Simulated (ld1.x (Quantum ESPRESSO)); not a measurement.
# A TM potential for Yb, from input to tests

Task: generate the file, and judge it by its errors in other configurations, its logarithmic derivatives, its ghosts and its cutoff.

Program: ld1.x (Quantum ESPRESSO) 7.5. Reference atom: LDA (PW92), scalar-relativistic, spherical and spin-unpolarised. All values are calculated.

### 1 Settings

Typed settings, in words:

```
element                 : ytterbium (Yb, Z = 70)
type                    : norm-conserving Troullier–Martins (Kleinman–Bylander form)
frozen core             : [Xe]
valence charge          : 16
reference configuration : 4f14 5d0 6s2 6p0
partial waves           : 6s (bound): rc 2.30 bohr; 5d (bound, empty): rc 3.85 bohr; 4f (bound): rc 1.20 bohr; 6p (bound, empty): rc 3.95 bohr
local potential         : the p channel
core correction         : Bessel-smoothed model core inside 1.15 bohr
```

The nodes and maxima of the atom's own shells, from an earlier all-electron run, set the scale for the radii.

All-electron outer shells of the reference configuration (LDA (PW92), scalar-relativistic, ld1.x):

```
shell  level (eV)  outermost node (bohr)  outermost maximum (bohr)
   5s      -55.10                   0.58                      1.07
   5p      -27.59                   0.62                      1.24
   6s       -4.08                   1.46                      3.20
   4f       -3.24                      –                      0.49
   6p       -1.16                   1.81                      4.66
   5d       -0.83                   0.70                      2.12
```

### 2 The generation run

Yb.in reads:

```
 &input
   title='Yb', zed=70., rel=1, dft='PW', iswitch=3,
   config='[Xe] 4f14 5d0 6s2 6p0',
   nld=4, rlderiv=4.30, eminld=-2.0, emaxld=5.0, deld=0.02
 /
 &inputp
   pseudotype=2, tm=.true., lloc=1,
   nlcc=.true., new_core_ps=.true., rcore=1.15,
   file_pseudopw='Yb.UPF', file_wfcaegen='ae.wfc', file_wfcncgen='nc.wfc', file_beta='beta', file_chi='chi'
 /
4
6S  1  0   2.00   0.00  2.30  2.30  0.0
5D  3  2   0.00   0.00  3.85  3.85  0.0
4F  4  3  14.00   0.00  1.20  1.20  0.0
6P  2  1   0.00   0.00  3.95  3.95  0.0
 &test
   configts(1)='4f14 5d0 6s2 6p0'
 /
```

Command:

```
$ ld1.x < Yb.in > Yb.out
```

Output in Yb.out (without the banner and most projector matrices):

```text
     Program LD1 v.7.5
     --------------------------- All-electron run ----------------------------

     Yb
     scalar relativistic calculation

     atomic number is 70.00
     dft =PW   lsd =0 sic =0 latt =0  beta=0.20 tr2=1.0E-14
     Exchange-correlation= PW
                           (   1   4   0   0   0   0   0)
     mesh =1269 r(mesh) =  99.63413 a.u. xmin = -7.00 dx = 0.01250
     1 Ry =  13.60569312 eV, c = 137.03599908

     n l     nl                  e(Ry)          e(Ha)          e(eV)
     1 0     1S 1( 2.00)     -4497.5236     -2248.7618    -61191.9253
     2 0     2S 1( 2.00)      -762.0749      -381.0374    -10368.5572
     2 1     2P 1( 6.00)      -671.8919      -335.9460     -9141.5555
     3 0     3S 1( 2.00)      -171.7298       -85.8649     -2336.5028
     3 1     3P 1( 6.00)      -144.5492       -72.2746     -1966.6917
     4 0     4S 1( 2.00)       -33.7396       -16.8698      -459.0508
     4 1     4P 1( 6.00)       -24.8136       -12.4068      -337.6056
     3 2     3D 1(10.00)      -111.4019       -55.7009     -1515.6996
     5 0     5S 1( 2.00)        -4.0499        -2.0250       -55.1017
     5 1     5P 1( 6.00)        -2.0275        -1.0137       -27.5850
     4 2     4D 1(10.00)       -13.0666        -6.5333      -177.7806
     4 3     4F 1(14.00)        -0.2383        -0.1192        -3.2424
     5 2     5D 1( 0.00)        -0.0607        -0.0304        -0.8263
     6 0     6S 1( 2.00)        -0.2998        -0.1499        -4.0786
     6 1     6P 1( 0.00)        -0.0849        -0.0424        -1.1551

     final scf error:  6.4E-15 reached in  34 iterations

     Etot =  -28102.347740 Ry,  -14051.173870 Ha, -382351.919382 eV

     Ekin =   30621.671513 Ry,   15310.835757 Ha,  416629.065524 eV
     Encl =  -69197.461591 Ry,  -34598.730795 Ha, -941479.427292 eV
     Eh   =   11041.732869 Ry,    5520.866435 Ha,  150230.428963 eV
     Exc  =    -568.290531 Ry,    -284.145266 Ha,   -7731.986576 eV

     normalization and overlap integrals

     s(1S/1S) =  1.000000  <r> =   0.0197  <r2> =    0.0005  r(max) =   0.0125
     s(2S/2S) =  1.000000  <r> =   0.0834  <r2> =    0.0082  r(max) =   0.0708
     s(2P/2P) =  1.000000  <r> =   0.0742  <r2> =    0.0067  r(max) =   0.0572
     s(3S/3S) =  1.000000  <r> =   0.2169  <r2> =    0.0538  r(max) =   0.1997
     s(3P/3P) =  1.000000  <r> =   0.2164  <r2> =    0.0543  r(max) =   0.1972
     s(4S/4S) =  1.000000  <r> =   0.4881  <r2> =    0.2691  r(max) =   0.4557
     s(4P/4P) =  1.000000  <r> =   0.5185  <r2> =    0.3061  r(max) =   0.4790
     s(3D/3D) =  1.000000  <r> =   0.1962  <r2> =    0.0451  r(max) =   0.1595
     s(5S/5S) =  1.000000  <r> =   1.2076  <r2> =    1.6459  r(max) =   1.0661
     s(5P/5P) =  1.000000  <r> =   1.4523  <r2> =    2.4136  r(max) =   1.2386
     s(4D/4D) =  1.000000  <r> =   0.5603  <r2> =    0.3648  r(max) =   0.4912
     s(4F/4F) =  1.000001  <r> =   0.7910  <r2> =    0.8855  r(max) =   0.4851
     s(5D/5D) =  1.000000  <r> =   3.7019  <r2> =   18.1484  r(max) =   2.1202
     s(6S/6S) =  1.000000  <r> =   3.8712  <r2> =   17.1430  r(max) =   3.2027
     s(6P/6P) =  1.000000  <r> =   5.7226  <r2> =   37.9885  r(max) =   4.6600

     ------------------------ End of All-electron run ------------------------

     --------------------- Generating NC pseudopotential ---------------------

      Generating local pot.: lloc=1, matching radius rcloc =   3.9500

      Computing core charge for nlcc:

       r > 1.16 : true rho core
      Core charge pseudized with two Bessel functions
      Integrated core pseudo-charge :  12.87

      Wfc   6S  rcut= 2.285  Using Troullier-Martins method

      Wfc   5D  rcut= 3.863  Using Troullier-Martins method

      Wfc   4F  rcut= 1.193  Using Troullier-Martins method

     ------------------- End of pseudopotential generation -------------------

     [... the all-electron block is printed once more ...]


     Computing logarithmic derivative in   4.29639
     Computing logarithmic derivative in   4.29639
     Computing the partial wave expansion
     R is outside the sphere for l=    0 j= 0.00
       no projector for channel:   1
     R is outside the sphere for l=    2 j= 0.00
     R is outside the sphere for l=    3 j= 0.00

     ---------------------- Testing the pseudopotential ----------------------

     Yb
     scalar relativistic calculation

     atomic number is 70.00   valence charge is 16.00
     dft =PW   lsd =0 sic =0 latt =0  beta=0.20 tr2=1.0E-14
     mesh =1269 r(mesh) =  99.63413 xmin = -7.00 dx = 0.01250

     n l     nl             e AE (Ry)        e PS (Ry)    De AE-PS (Ry)
     4 3     4F   1(14.00)       -0.23831       -0.23831       -0.00000
     3 2     5D   1( 0.00)       -0.06073       -0.06074        0.00000
     1 0     6S   1( 2.00)       -0.29977       -0.29977       -0.00000
     2 1     6P   1( 0.00)       -0.08490       -0.08490        0.00000

     eps = 8.3E-15  iter = 10

     Etot =  -28102.347740 Ry,  -14051.173870 Ha, -382351.919382 eV
     Etotps =  -256.642275 Ry,    -128.321138 Ha,   -3491.796040 eV

     Ekin =     511.964997 Ry,     255.982498 Ha,    6965.638633 eV
     Encl =    -432.420339 Ry,    -216.210170 Ha,   -5883.378436 eV
     Ehrt =     240.136949 Ry,     120.068475 Ha,    3267.229637 eV
     Ecxc =     -58.108534 Ry,     -29.054267 Ha,    -790.606876 eV
     (Ecc =     -18.297410 Ry,      -9.148705 Ha,    -248.948949 eV)
     Epseu=    -518.215348 Ry,    -259.107674 Ha,   -7050.678998 eV

     ---------------------- End of pseudopotential test ----------------------
```

Run time: 3.3 s. Hardware: 1 thread of Neoverse-V1, shared host. (Generation and the later configuration tests together.)

All-electron and pseudo partial waves u(r) = r·R(r), from the program's wave files:

```
r (bohr)    6s AE   6s PS   4f AE   4f PS
   0.198  -0.0779  0.0575  0.5276  0.1206
   0.395   0.1529  0.1047  1.1036  0.8885
   0.593  -0.0332  0.1350  1.1027  1.3079
   0.790  -0.2156  0.1472  0.9215  1.0191
   0.988  -0.2505  0.1481  0.7332  0.7400
   1.185  -0.1781  0.1484  0.5785  0.5785
   1.383  -0.0552  0.1582  0.4578  0.4578
   1.580   0.0786  0.1863  0.3659  0.3659
   1.778   0.2040  0.2397  0.2951  0.2951
   1.975   0.3106  0.3157  0.2407  0.2407
   2.173   0.3968  0.3969  0.1981  0.1981
   2.370   0.4623  0.4623  0.1646  0.1646
   2.568   0.5097  0.5097  0.1379  0.1379
   2.765   0.5411  0.5411  0.1165  0.1165
   2.963   0.5595  0.5595  0.0990  0.0990
   3.160   0.5668  0.5668  0.0847  0.0847
   3.358   0.5653  0.5653  0.0729  0.0729
   3.555   0.5569  0.5569  0.0630  0.0630
   3.753   0.5428  0.5428  0.0547  0.0547
   3.950   0.5246  0.5246  0.0476  0.0476
   4.148   0.5033  0.5033  0.0416  0.0416
   4.345   0.4798  0.4798  0.0365  0.0365
   4.542   0.4550  0.4550  0.0321  0.0321
   4.740   0.4292  0.4292  0.0282  0.0282
   4.938   0.4032  0.4032  0.0249  0.0249
   5.135   0.3774  0.3774  0.0220  0.0220
```

[end of part 1 of 2]
